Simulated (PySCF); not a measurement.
# From one method to the next for IrCl3⁺ (quartet), part 2 of 2

PySCF 2.14.0; each run moves one setting of the base script, with the edits that it forces.

### Step 4. Population analysis

Run 2 changes step after the SCF: none → analyze.

File input.py:

```python
from pyscf import gto, dft

mol = gto.M(
    atom='Ir 0.0531 -0.0946 0; Cl 2.1975 0.3995 0; Cl -1.0057 1.7917 0; Cl -1.4856 -1.6679 0',
    basis='sbkjc',
    ecp={'Ir': 'sbkjc', 'Cl': 'sbkjc'},
    charge=1,
    spin=3,
    verbose=4,
)
mf = dft.UKS(mol, xc='scan')
mf.kernel()
mf.mulliken_pop()
mf.dip_moment()
print('orbital energies (hartree):', [e[max(0, n-3):n+3].round(4) for e, n in zip(mf.mo_energy, mol.nelec)])
```

Run with:

```console
OMP_NUM_THREADS=1 python input.py
```

Output:

```text
[... 53 set-up lines left out, the same as in an earlier log ...]
init E= -146.228480179426
[... the frontier-level lines of each cycle are left out ...]

cycle= 1 E= -138.653014234513  delta_E= 7.58  |g|= 3.07  |ddm|= 9.81

cycle= 2 E= -126.610529875666  delta_E=   12  |g|= 5.83  |ddm|= 17.7
cycle= 3 E= -144.098414169651  delta_E= -17.5  |g|= 2.71  |ddm|= 12.2

cycle= 4 E= -145.378346569747  delta_E= -1.28  |g|= 2.04  |ddm|= 4.05

cycle= 5 E= -147.058321576449  delta_E= -1.68  |g|=  1.6  |ddm|= 3.36
cycle= 6 E= -149.079351374187  delta_E= -2.02  |g|= 0.478  |ddm|=  2.7

cycle= 7 E= -147.940777779414  delta_E= 1.14  |g|= 1.32  |ddm|= 2.01
cycle= 8 E= -149.199787550452  delta_E= -1.26  |g|= 0.405  |ddm|= 1.27
cycle= 9 E= -149.222494549612  delta_E= -0.0227  |g|= 0.327  |ddm|= 0.33
cycle= 10 E= -149.291246942402  delta_E= -0.0688  |g|= 0.117  |ddm|= 0.242
cycle= 11 E= -149.301015790662  delta_E= -0.00977  |g|= 0.0509  |ddm|= 0.14
cycle= 12 E= -149.302742894918  delta_E= -0.00173  |g|= 0.015  |ddm|= 0.0518
cycle= 13 E= -149.30288430559  delta_E= -0.000141  |g|= 0.00122  |ddm|= 0.0208
cycle= 14 E= -149.302886469852  delta_E= -2.16e-06  |g|= 0.00113  |ddm|= 0.00449
cycle= 15 E= -149.302887295162  delta_E= -8.25e-07  |g|= 0.000268  |ddm|= 0.00199
cycle= 16 E= -149.302887353605  delta_E= -5.84e-08  |g|= 3.57e-05  |ddm|= 0.000398
cycle= 17 E= -149.302887354617  delta_E= -1.01e-09  |g|= 2.45e-06  |ddm|= 7.41e-05
cycle= 18 E= -149.302887354627  delta_E= -1.09e-11  |g|= 1.42e-06  |ddm|= 1.17e-05
Extra cycle  E= -149.302887354607  delta_E= 2.09e-11  |g|= 5.06e-06  |ddm|= 9.5e-06
converged SCF energy = -149.302887354607  <S^2> = 3.7574509  2S+1 = 4.0037237
 ** Mulliken pop       alpha | beta **
pop of  0 Ir 5s        1.01050 | 1.01074
pop of  0 Ir 6s        0.43651 | 0.41056
pop of  0 Ir 7s       -0.02452 | -0.01436
pop of  0 Ir 8s        0.01700 | 0.01801
pop of  0 Ir 5px       1.00501 | 0.99695
pop of  0 Ir 5py       1.00452 | 0.99607
pop of  0 Ir 5pz       0.99485 | 0.98685
pop of  0 Ir 6px       0.17174 | 0.17320
pop of  0 Ir 6py       0.13284 | 0.14453
pop of  0 Ir 6pz       0.05214 | 0.06501
pop of  0 Ir 7px      -0.02212 | -0.02220
pop of  0 Ir 7py      -0.01849 | -0.01836
pop of  0 Ir 7pz      -0.00859 | -0.00764
pop of  0 Ir 8px       0.00739 | 0.01435
pop of  0 Ir 8py       0.00646 | 0.01418
pop of  0 Ir 8pz       0.01252 | 0.01877
pop of  0 Ir 5dxy      0.50656 | 0.35175
pop of  0 Ir 5dyz      0.78758 | 0.24102
pop of  0 Ir 5dz^2     0.72541 | 0.70500
pop of  0 Ir 5dxz      0.78741 | 0.26878
pop of  0 Ir 5dx2-y2    0.68495 | 0.34567
pop of  0 Ir 6dxy      0.20598 | 0.20045
pop of  0 Ir 6dyz      0.21433 | 0.13387
pop of  0 Ir 6dz^2     0.21990 | 0.23203
pop of  0 Ir 6dxz      0.21732 | 0.15286
pop of  0 Ir 6dx2-y2    0.21726 | 0.20235
pop of  0 Ir 7dxy     -0.00471 | 0.00193
pop of  0 Ir 7dyz      0.00412 | 0.01156
pop of  0 Ir 7dz^2     0.00633 | 0.00939
pop of  0 Ir 7dxz      0.00500 | 0.01578
pop of  0 Ir 7dx2-y2    0.00569 | 0.01537
pop of  1 Cl 3s        0.76873 | 0.76442
pop of  1 Cl 4s        0.22496 | 0.21892
pop of  1 Cl 3px       0.58661 | 0.56856
pop of  1 Cl 3py       0.70644 | 0.58939
pop of  1 Cl 3pz       0.74505 | 0.53180
pop of  1 Cl 4px       0.08152 | 0.08296
pop of  1 Cl 4py       0.21639 | 0.18563
pop of  1 Cl 4pz       0.23216 | 0.17945
pop of  2 Cl 3s        0.77081 | 0.76609
pop of  2 Cl 4s        0.22401 | 0.21591
pop of  2 Cl 3px       0.69942 | 0.60046
pop of  2 Cl 3py       0.57333 | 0.55970
pop of  2 Cl 3pz       0.75388 | 0.52251
pop of  2 Cl 4px       0.17855 | 0.15637
pop of  2 Cl 4py       0.09025 | 0.09400
pop of  2 Cl 4pz       0.22506 | 0.16801
pop of  3 Cl 3s        0.76870 | 0.76444
pop of  3 Cl 4s        0.22494 | 0.21899
pop of  3 Cl 3px       0.69709 | 0.55531
pop of  3 Cl 3py       0.59603 | 0.60267
pop of  3 Cl 3pz       0.74489 | 0.53188
pop of  3 Cl 4px       0.17289 | 0.13243
pop of  3 Cl 4py       0.12510 | 0.13614
pop of  3 Cl 4pz       0.23228 | 0.17946
In total            20.00000 | 17.00000
 ** Mulliken atomic charges   ( Nelec_alpha | Nelec_beta ) **
charge of  0Ir =     -0.03539  (     9.36089      7.67449 )
charge of  1Cl =      0.31701  (     3.56186      3.12112 )
charge of  2Cl =      0.40164  (     3.51531      3.08305 )
charge of  3Cl =      0.31674  (     3.56193      3.12133 )

WARN: System has nonzero charge 1; the dipole moment is origin-dependent.
Location of origin: [0. 0. 0.]

Dipole moment(X, Y, Z, Debye): -0.13670,  0.24504,  0.00000
orbital energies (hartree): [array([-0.5167, -0.4998, -0.4851, -0.4357, -0.2439, -0.2003]), array([-0.54  , -0.5292, -0.4986, -0.4534, -0.4412, -0.4338])]
```

Run time: 26 s. Hardware: 1 thread of Arm Neoverse N1, shared host.

This run: E(SCF) = -149.302887 Eh (no change), ⟨S²⟩ = 3.757.

### Step 5. Side by side

What follows sums up all 2 parts.

| run | E(SCF) (hartree) | from base (eV) | cycles | gap, α spin (eV) |
| --- | --- | --- | --- | --- |
| base | -149.302887 | 0 | 18 | 1.34 |
| CASCI (ROHF) | -147.639417 | not comparable | 20 | n/a |
| population analysis | -149.302887 | 0.0000 | 18 | 1.34 |

Wall time on 1 thread of Arm Neoverse N1, shared host, start-up included: base 26 s; CASCI (ROHF) 2.5 s; population analysis 26 s.

In words: Total energies from different bases, Hamiltonians or methods carry different errors, so properties are taken as differences within one set-up.
